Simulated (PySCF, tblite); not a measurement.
**C₅H₁₄AsB: geometry, infrared bands and NMR shifts**

Aim: predict the infrared bands and NMR shifts of C₅H₁₄AsB (`[BH3-][As@+]1(C)C[C@@H](C)C1`).

The runs use tblite 0.8.0 and PySCF 2.14.0, with density-fitted response routines of our own; the level of theory stands in each step. All values are computed, except where a source is named. Atoms count from 0, in the outputs and in this text.

## 1. The molecule as given

21 atoms, charge 0, multiplicity 1; geometry from: force field or distance geometry start.

Bonds of the start (Å): B0–As1 2.01, As1–C2 1.92, As1–C3 1.96, C3–C4 1.49, C4–C5 1.49, C4–C6 1.54, C6–As1 1.96, B0–H7 1.20, B0–H8 1.20, B0–H9 1.20, C2–H10 1.10, C2–H11 1.13, C2–H12 1.11, C3–H13 1.12, C3–H14 1.12, C4–H15 1.12, C5–H16 1.12, C5–H17 1.12, C5–H18 1.09, C6–H19 1.10, C6–H20 1.10.

## 2. Optimising the geometry with GFN2-xTB

What the job is given:

```
{"job": {"kind": "relax", "xc": "GFN2-xTB", "basis": "xTB"}, "charge": 0, "multiplicity": 1}
B     -1.469900     1.804200     0.632600
As    -1.064900    -0.031400    -0.068400
C     -2.499300    -1.118300    -0.740300
C      0.430900    -0.984700     0.755600
C      1.300400     0.135600     0.301500
C      2.767900    -0.126000     0.196100
C      0.613500     0.021400    -1.071700
H     -0.696500     2.191300     1.466400
H     -1.344700     2.573500    -0.283400
H     -2.613100     1.899200     0.985800
H     -2.190400    -2.080300    -1.168300
H     -3.184300    -1.367400     0.118300
H     -3.123900    -0.527100    -1.441500
H      0.358000    -1.135100     1.858100
H      0.642600    -1.990100     0.321400
H      1.012300     1.066100     0.863300
H      3.252000    -0.212600     1.204500
H      3.223100     0.782200    -0.265600
H      2.971500    -0.981700    -0.448300
H      0.884900    -0.885900    -1.632400
H      0.720900     0.983900    -1.584200
```

Run with:

```bash
$ OMP_NUM_THREADS=1 python probes_run.py task.json out
```

The driver reads the jobs from task.json and runs them one after another.

The log of the run:

```text
step      E/eV     max force
  0    -581.57911    3.970
  1    -581.95191    1.366
  2    -582.13926    1.236
  3    -582.28262    0.635
  4    -582.32864    0.440
  5    -582.35369    0.387
  6    -582.37485    0.339
  7    -582.39497    0.329
  8    -582.41101    0.270
  9    -582.42404    0.281
 10    -582.43781    0.347
 11    -582.45536    0.363
 12    -582.47356    0.309
 13    -582.48753    0.250
 14    -582.49676    0.190
 15    -582.50393    0.180
 16    -582.51164    0.258
 17    -582.52097    0.270
 18    -582.53163    0.216
 19    -582.54296    0.248
 20    -582.55439    0.218
 21    -582.56633    0.324
 22    -582.58070    0.396
 23    -582.59731    0.345
 24    -582.61252    0.296
 25    -582.62366    0.266
 26    -582.63302    0.234
 27    -582.64433    0.271
 28    -582.65805    0.355
 29    -582.67270    0.344
 30    -582.68649    0.253
 31    -582.69868    0.251
 32    -582.70876    0.199
 33    -582.71600    0.168
 34    -582.72058    0.160
 35    -582.72386    0.140
 36    -582.72655    0.184
 37    -582.72981    0.177
 38    -582.73292    0.111
 39    -582.73529    0.132
 40    -582.73713    0.125
 41    -582.73986    0.131
 42    -582.74206    0.104
 43    -582.74377    0.091
 44    -582.74521    0.099
 45    -582.74693    0.115
 46    -582.74888    0.135
 47    -582.75083    0.118
 48    -582.75258    0.087
 49    -582.75427    0.103
 50    -582.75588    0.142
 51    -582.75721    0.118
 52    -582.75809    0.060
 53    -582.75872    0.059
 54    -582.75931    0.083
 55    -582.75995    0.086
 56    -582.76064    0.057
 57    -582.76145    0.063
 58    -582.76250    0.105
 59    -582.76392    0.159
 60    -582.76581    0.164
 61    -582.76783    0.137
 62    -582.76951    0.103
 63    -582.77063    0.095
 64    -582.77166    0.107
 65    -582.77264    0.080
 66    -582.77381    0.090
 67    -582.77467    0.059
 68    -582.77521    0.050
 69    -582.77551    0.052
 70    -582.77586    0.053
 71    -582.77628    0.043
 72    -582.77672    0.043
 73    -582.77705    0.041
 74    -582.77739    0.052
 75    -582.77788    0.054
 76    -582.77873    0.077
 77    -582.77992    0.091
 78    -582.78125    0.083
 79    -582.78235    0.096
 80    -582.78341    0.071
 81    -582.78462    0.082
 82    -582.78603    0.072
 83    -582.78686    0.048
 84    -582.78723    0.041
 85    -582.78752    0.039
 86    -582.78777    0.033
 87    -582.78810    0.025
 88    -582.78821    0.019
 89    -582.78829    0.018
 90    -582.78835    0.017
 91    -582.78843    0.023
 92    -582.78852    0.024
 93    -582.78858    0.019
 94    -582.78863    0.014
 95    -582.78867    0.018
 96    -582.78872    0.026
 97    -582.78876    0.021
 98    -582.78880    0.013
 99    -582.78883    0.012
100    -582.78886    0.018
101    -582.78889    0.023
102    -582.78893    0.019
103    -582.78896    0.012
104    -582.78899    0.014
105    -582.78904    0.025
106    -582.78909    0.030
107    -582.78913    0.024
108    -582.78916    0.013
109    -582.78918    0.008
```

Relaxation path: (not every step is listed)

| step | energy from step 0 (eV) | largest force (eV/Å) |
| --- | --- | --- |
| 0 | 0.0000 | 3.9701 |
| 1 | -0.3728 | 1.3656 |
| 2 | -0.5602 | 1.2359 |
| 3 | -0.7035 | 0.6350 |
| 4 | -0.7495 | 0.4398 |
| 5 | -0.7746 | 0.3874 |
| 6 | -0.7957 | 0.3385 |
| 7 | -0.8159 | 0.3293 |
| 8 | -0.8319 | 0.2703 |
| 17 | -0.9419 | 0.2701 |
| 26 | -1.0539 | 0.2338 |
| 35 | -1.1447 | 0.1401 |
| 44 | -1.1661 | 0.0986 |
| 53 | -1.1796 | 0.0589 |
| 62 | -1.1904 | 0.1031 |
| 71 | -1.1972 | 0.0429 |
| 80 | -1.2043 | 0.0713 |
| 89 | -1.2092 | 0.0179 |
| 98 | -1.2097 | 0.0132 |
| 104 | -1.2099 | 0.0139 |
| 105 | -1.2099 | 0.0254 |
| 106 | -1.2100 | 0.0303 |
| 107 | -1.2100 | 0.0239 |
| 108 | -1.2101 | 0.0127 |
| 109 | -1.2101 | 0.0081 |

Distances of close pairs at the start and the end, largest changes first:

| bond | before (Å) | after (Å) | change (Å) |
| --- | --- | --- | --- |
| B0–As1 | 2.006 | 2.078 | +0.072 |
| C3–C4 | 1.489 | 1.540 | +0.050 |
| As1–C2 | 1.921 | 1.966 | +0.045 |
| C2–H11 | 1.126 | 1.091 | -0.035 |
| C5–H16 | 1.122 | 1.089 | -0.033 |
| C4–H15 | 1.124 | 1.097 | -0.028 |
| C5–H17 | 1.116 | 1.089 | -0.027 |
| C4–C5 | 1.494 | 1.521 | +0.027 |

The next job starts from the end point, and lists it.

## 3. Infrared spectrum with GFN2-xTB

What the job is given:

```
{"job": {"kind": "ir", "xc": "GFN2-xTB", "basis": "xTB"}, "charge": 0, "multiplicity": 1}
B     -2.128847     1.966492     0.724453
As    -0.996270     0.355368     0.061208
C     -2.022460    -1.082449    -0.802102
C      0.408863    -0.596661     1.082050
C      1.499045     0.085817     0.235944
C      2.721112    -0.772245    -0.052919
C      0.669037     0.471788    -1.001841
H     -1.358910     2.705949     1.244384
H     -2.617149     2.386880    -0.277994
H     -2.913820     1.465506     1.467563
H     -1.369995    -1.881344    -1.150234
H     -2.742091    -1.486700    -0.088362
H     -2.576144    -0.671428    -1.647722
H      0.493195    -0.421285     2.155660
H      0.374008    -1.672165     0.900573
H      1.819347     1.002097     0.746203
H      3.226413    -1.041243     0.873265
H      3.424822    -0.234084    -0.686110
H      2.430452    -1.689078    -0.564601
H      0.708342    -0.302440    -1.769993
H      0.942129     1.428167    -1.449897
```

The log of the run:

```text
mode    cm-1     km/mol
  1      49.8      4.43
  2      58.5      3.90
  3      95.5      2.08
  4     103.3      0.02
  5     132.5      0.05
  6     182.0      0.14
  7     201.0      3.49
  8     223.1      0.46
  9     306.4      1.18
 10     333.6      5.17
 11     406.6      4.78
 12     436.1      3.67
 13     575.4     63.47
 14     596.1     45.56
 15     664.0     29.12
 16     676.5      2.82
 17     708.6      8.24
 18     746.0      8.08
 19     789.8     11.93
 20     793.3     25.84
 21     826.6     82.66
 22     869.8      1.65
 23     955.1      3.07
 24     972.3     13.69
 25    1001.6      0.96
 26    1061.1    197.78
 27    1084.5      0.58
 28    1122.9      8.76
 29    1160.2      0.49
 30    1174.7      4.07
 31    1190.2     36.02
 32    1193.7     29.67
 33    1196.8      1.14
 34    1285.1      2.31
 35    1295.2      2.56
 36    1315.6      5.54
 37    1412.4      1.87
 38    1429.8      1.19
 39    1440.8      0.01
 40    1441.6      6.73
 41    1448.2      0.01
 42    1500.0      3.00
 43    1501.1      1.10
 44    2419.5    176.39
 45    2426.1    147.85
 46    2462.0    138.37
 47    2909.6     28.24
 48    2949.7      1.68
 49    2954.4     67.47
 50    2962.0     23.21
 51    2964.5     75.56
 52    2967.8      8.02
 53    2969.8      7.74
 54    2989.6     20.68
 55    3012.5     54.06
 56    3019.8     40.48
 57    3024.7     34.65
```

The strongest bands and the atoms that carry them (share of the mass-weighted mode):

| cm⁻¹ | km/mol | atoms |
| --- | --- | --- |
| 575 | 63.5 | C2 66 %, As1 19 % |
| 827 | 82.7 | H10 21 %, H20 10 % |
| 1061 | 197.8 | H7 29 %, H9 29 %, H8 29 %, B0 12 % |
| 2420 | 176.4 | H8 64 %, H9 26 % |
| 2426 | 147.8 | H9 67 %, H8 29 % |
| 2462 | 138.4 | H7 93 % |
| 2954 | 67.5 | H14 48 %, H19 37 % |
| 2964 | 75.6 | H20 67 %, H19 10 % |

## 4. NMR shieldings: PBE0/pcSseg-1

Settings changed since step 3:

```diff
@@ -1,2 +1,2 @@
-{"job": {"kind": "ir", "xc": "GFN2-xTB", "basis": "xTB"}, "charge": 0, "multiplicity": 1}
+{"job": {"kind": "nmr", "xc": "PBE0", "basis": "pcSseg-1"}, "charge": 0, "multiplicity": 1}
 B     -2.128847     1.966492     0.724453
```

Level: GIAO PBE0/pcSseg-1 NMR shielding, non-relativistic, gas phase.

The log of the run:

```text
coarse grid: 73024 points
cycle   1  E = -2458.7358595348  dE = -3.036e-01  |g| = 8.839e-01  |ddm| = 4.001e+00
cycle   2  E = -2458.7260531282  dE =  9.806e-03  |g| = 8.400e-01  |ddm| = 1.189e+00
cycle   3  E = -2458.8310774193  dE = -1.050e-01  |g| = 1.096e-01  |ddm| = 7.084e-01
cycle   4  E = -2458.8327405433  dE = -1.663e-03  |g| = 4.199e-02  |ddm| = 1.498e-01
cycle   5  E = -2458.8332944880  dE = -5.539e-04  |g| = 6.848e-03  |ddm| = 5.077e-02
cycle   6  E = -2458.8333051204  dE = -1.063e-05  |g| = 2.612e-03  |ddm| = 9.275e-03
cycle   7  E = -2458.8333068736  dE = -1.753e-06  |g| = 3.592e-04  |ddm| = 2.710e-03
final grid: 155536 points
cycle   8  E = -2458.8332910224  dE = -1.115e-07  |g| = 4.338e-04  |ddm| = 2.537e-03
cycle   9  E = -2458.8332909843  dE =  3.811e-08  |g| = 6.029e-04  |ddm| = 1.053e-03
cycle  10  E = -2458.8332910743  dE = -9.003e-08  |g| = 4.706e-05  |ddm| = 5.690e-04
cycle  11  E = -2458.8332910748  dE = -5.311e-10  |g| = 1.493e-05  |ddm| = 6.478e-05
converged SCF energy = -2458.8332910748

GIAO shielding tensors (ppm)
atom      isotropic    diamagn.    paramagn.     s11        s22        s33       span
  0 B      139.973     189.358     -49.386    129.908    131.558    158.452     28.544
  1 As    1265.056    2879.709   -1614.653   1098.933   1339.525   1356.711    257.778
  2 C      166.214     250.586     -84.372    149.199    159.680    189.764     40.565
  3 C      147.308     251.630    -104.322    128.408    137.310    176.207     47.799
  4 C      153.434     251.903     -98.468    133.228    162.151    164.924     31.696
  5 C      159.131     245.714     -86.584    142.975    147.755    186.661     43.686
  6 C      147.320     251.638    -104.318    128.548    137.229    176.183     47.635
  7 H       30.225      30.013       0.212     26.038     28.788     35.849      9.811
  8 H       30.424      29.525       0.899     26.594     28.334     36.345      9.750
  9 H       30.429      29.512       0.917     26.544     28.399     36.345      9.802
 10 H       30.356      31.948      -1.592     25.020     29.092     36.955     11.934
 11 H       30.144      29.670       0.475     25.290     27.193     37.950     12.659
 12 H       30.129      29.639       0.490     25.193     27.241     37.952     12.759
 13 H       29.189      32.333      -3.144     25.310     26.709     35.548     10.238
 14 H       29.818      33.411      -3.593     26.331     29.037     34.086      7.755
 15 H       28.744      33.340      -4.596     24.792     28.588     32.851      8.059
 16 H       30.442      28.344       2.098     26.015     27.537     37.773     11.758
 17 H       30.432      28.342       2.090     26.001     27.533     37.763     11.762
 18 H       30.831      30.122       0.709     26.884     30.317     35.293      8.408
 19 H       29.831      33.416      -3.585     26.353     29.037     34.103      7.750
 20 H       29.197      32.368      -3.172     25.310     26.746     35.534     10.223
```

Wall time 1.9 min (1 thread of Intel Xeon at 2.50GHz, shared host); peak memory 0.96 GiB.

Shifts follow as δ = σ(reference) − σ, with reference shieldings (ppm) from runs at the same level and on the same kind of geometry: 1H TMS 31.72, 13C TMS 186.9, 11B BF3·OEt2 100.1, 75As AsH3 1989. The references are single molecules in the gas phase. Shifts against hydride references such as AlH4− lie on their own scale. Atoms listed in one row are averaged.

| atoms | environment | σ (ppm) | δ (ppm) |
| --- | --- | --- | --- |
| C3, C6 | sp3 CH2 bonded to As | 147.3 | 39.6 |
| C4 | sp3 CH in a ring | 153.4 | 33.5 |
| C5 | methyl carbon | 159.1 | 27.8 |
| C2 | methyl carbon bonded to As | 166.2 | 20.7 |
| H15 | hydrogen on an sp3 CH in a ring | 28.74 | 2.97 |
| H13, H20 | hydrogen on an sp3 CH2 bonded to As | 29.19 | 2.52 |
| H14, H19 | hydrogen on an sp3 CH2 bonded to As | 29.82 | 1.89 |
| H10, H11, H12 | hydrogen on a methyl carbon bonded to As | 30.21 | 1.51 |
| H7, H8, H9 | hydrogen on a boron bonded to As | 30.36 | 1.36 |
| H16, H17, H18 | hydrogen on a methyl carbon | 30.57 | 1.15 |
| B0 | boron bonded to As, 3 H | 140.0 | -39.9 |
| As1 | arsenic bonded to 3 C, B, in a 4-membered ring | 1265 | 724 |

The run also stored atomic charges by several schemes (e):

| atoms | Mulliken | IAO | Hirshfeld | ESP fit |
| --- | --- | --- | --- | --- |
| B0 | -0.10 | -0.62 | -0.15 | -0.24 |
| As1 | 0.07 | 0.98 | 0.44 | 0.65 |
| C2 | -0.38 | -0.62 | -0.16 | -0.61 |
| C3, C6 | -0.20 | -0.45 | -0.11 | -0.51 |
| C4 | -0.38 | -0.09 | -0.02 | 0.52 |
| C5 | -0.18 | -0.42 | -0.12 | -0.62 |

Mayer bond orders: B0–As1 0.73, As1–C2 1.03, As1–C3 0.99, C3–C4 0.95, C4–C5 1.04, C4–C6 0.95, C6–As1 0.99.

Ring of atoms As1, C3, C4, C6: NICS(0) -1.3, NICS(1) -1.0, NICS(1)zz 6.1 ppm (means of both faces).

## 5. What came out

| quantity | value |
| --- | --- |
| strongest single infrared mode (GFN2-xTB) | 1061 cm⁻¹, 198 km/mol |
| zero-point energy (GFN2-xTB) | 108.6 kcal/mol |
| 13C shifts against TMS (PBE0/pcSseg-1, means over atoms taken as alike) | 39.6, 33.5, 27.8, 20.7 ppm |
| 1H shifts against TMS (PBE0/pcSseg-1, means over atoms taken as alike) | 2.97, 2.52, 1.89, 1.51, 1.36, 1.15 ppm |
| 11B shifts against BF3·OEt2 (PBE0/pcSseg-1) | -39.9 ppm |
| 75As shifts against AsH3 (PBE0/pcSseg-1) | 724 ppm |

In words: Relaxing lowered the energy by 1.210 eV in 109 steps; the close pair that moved most is B0–As1, from 2.006 to 2.078 Å. No mode is imaginary among the 57: a minimum at this level. The strongest single mode, at 1061 cm⁻¹, moves mainly H7, H9 and H8. GFN2-xTB is a fitted tight-binding method: band positions and strengths are rough. Its intensities can rank the bands wrongly. At PBE0/pcSseg-1: Shielding is most anisotropic at As1 (span 258 ppm, paramagnetic term -1615 ppm). Spin-orbit coupling is left out, which matters for shieldings and couplings at and beside the heavy atoms.
